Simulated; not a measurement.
# BeCd2S2: what a guessed cell relaxes into

Aim: relax a trial structure of BeCd2S2 and see where it ends.

Method: DFT PBE, scalar-relativistic, plane waves, PAW.

2 further runs of the same task are left out: 1 that didn't finish, 1 set aside as unsound or not needed.

### 1 The starting structure

It takes space group P6/mmm (No. 191, hexagonal). Conventional cell: a = 3.733 Å, b = 3.733 Å, c = 8.264 Å, α = 90.00°, β = 90.00°, γ = 120.00°. Be (site symmetry 6/mmm) is surrounded by 2 S at 1.49 Å. Cd (site symmetry 6mm) is surrounded by 1 S at 1.58 Å. S (site symmetry 6mm) is surrounded by 1 Be at 1.49 Å and 1 Cd at 1.58 Å.

As a file:

```
CELL_PARAMETERS angstrom
3.73266 0.00000 0.00000
-1.86633 3.23258 0.00000
0.00000 0.00000 8.26415
ATOMIC_POSITIONS crystal
Be 0.00000 0.00000 0.00000
Cd 0.00000 0.00000 0.62938
Cd 0.00000 0.00000 0.37062
S 0.00000 0.00000 0.82019
S 0.00000 0.00000 0.17981
```

A structure generator made this guess: random cell by space group and Wyckoff sites (P6/mmm, No. 191). The dimensions are guesses.

### 2 Probe: one point on a coarse mesh

Contents of input.yaml:

```yaml
crystal:
  lattice:
    - [3.73265815, 0.0, 0.0]
    - [-1.86632908, 3.23257678, 0.0]
    - [0.0, 0.0, 8.26415096]
  atoms:
    - { symbol: Be, position: [0.0, 0.0, 0.0] }
    - { symbol: Cd, position: [0.0, 0.0, 0.62938063] }
    - { symbol: Cd, position: [0.0, 0.0, 0.37061937] }
    - { symbol: S, position: [0.0, 0.0, 0.82018912] }
    - { symbol: S, position: [0.0, 0.0, 0.17981088] }
basis:
  ecutwfc: 420
kpoints:
  mp_grid: { grid: [6, 6, 2] }
hamiltonian:
  xc: pbe
scf:
  occupations: { method: gaussian, width: 0.1 }
  lower_state_search: "off"
output:
  forces: true
  stress: true
  eigenvalues: true
```

Run with:

```bash
> dft run input.yaml --threads 1 --pin off --max-ram 2560MiB --backend cpu --events-out ev --progress --plain --runs-dir out
```

What it wrote (excerpt; [...] marks lines left out):

```text
Warning: RAYON_NUM_THREADS=1 ignored (pool sized by the plan → 1); use --threads N
[...]
Pseudopotentials: kind: paw
Pseudopotential: Be, paw, valence charge 2, recommended cutoff 420 eV (normal), Be.paw
Pseudopotential: Cd, paw, valence charge 20, recommended cutoff 420 eV (normal), Cd.paw
Pseudopotential: S, paw, valence charge 6, recommended cutoff 420 eV (normal), S.paw
Functional definition: PBE
[...]
Crystal: 5 atoms, lattice volume = 99.716 Å³
Basis set: ecut = 420 eV, 1983 PW (Γ), exchange–correlation on 50×50×120 points (8 copies of the dense FFT grid, shifted against one another)
Bands: 33, of which v1, the nominal top of the filled ones, is band 27 counted from 1 (26 counted from 0)
Symmetry: 24 space group operations
[...]
SCF converged after 8 iterations
Free energy (F): -18377.064334 eV
[...]
E sigma→0 (E₀):  -18377.062197 eV
Entropy (-TS):   -0.004274 eV (-0.855 meV/atom)
Fermi energy:    8.036324 eV
[...]
--- Forces (eV/Å), atoms counted from 1 ---
  atom   1  Be     0.00000000     0.00000000     0.00000000
  atom   2  Cd     0.00000000     0.00000000   -36.72097258
  atom   3  Cd     0.00000000     0.00000000    36.72097258
  atom   4  S      0.00000000     0.00000000    33.13939466
  atom   5  S      0.00000000     0.00000000   -33.13939466
[...]
--- Stress (GPa, compression-positive) ---
        4.631837      -0.000000       0.000000
        0.000000       4.631837       0.000000
        0.000000       0.000000     363.099636
  P = ⅓ Tr σ = 124.1211 GPa (1241.211 kbar)
--- Band table (eV; the first three rows and the last of 14) ---
[...]
```

It took 3.3 s on 1 thread of Intel Xeon Platinum 8259CL at 2.50GHz (Skylake/Cascade Lake), shared host; peak memory 0.42 GiB.

Read-out: pressure 124.1 GPa, largest force 36.72 eV/Å, gap on this mesh none (metal). A cheap, loose relaxation comes first.

(Part 1 of 4 ends here.)
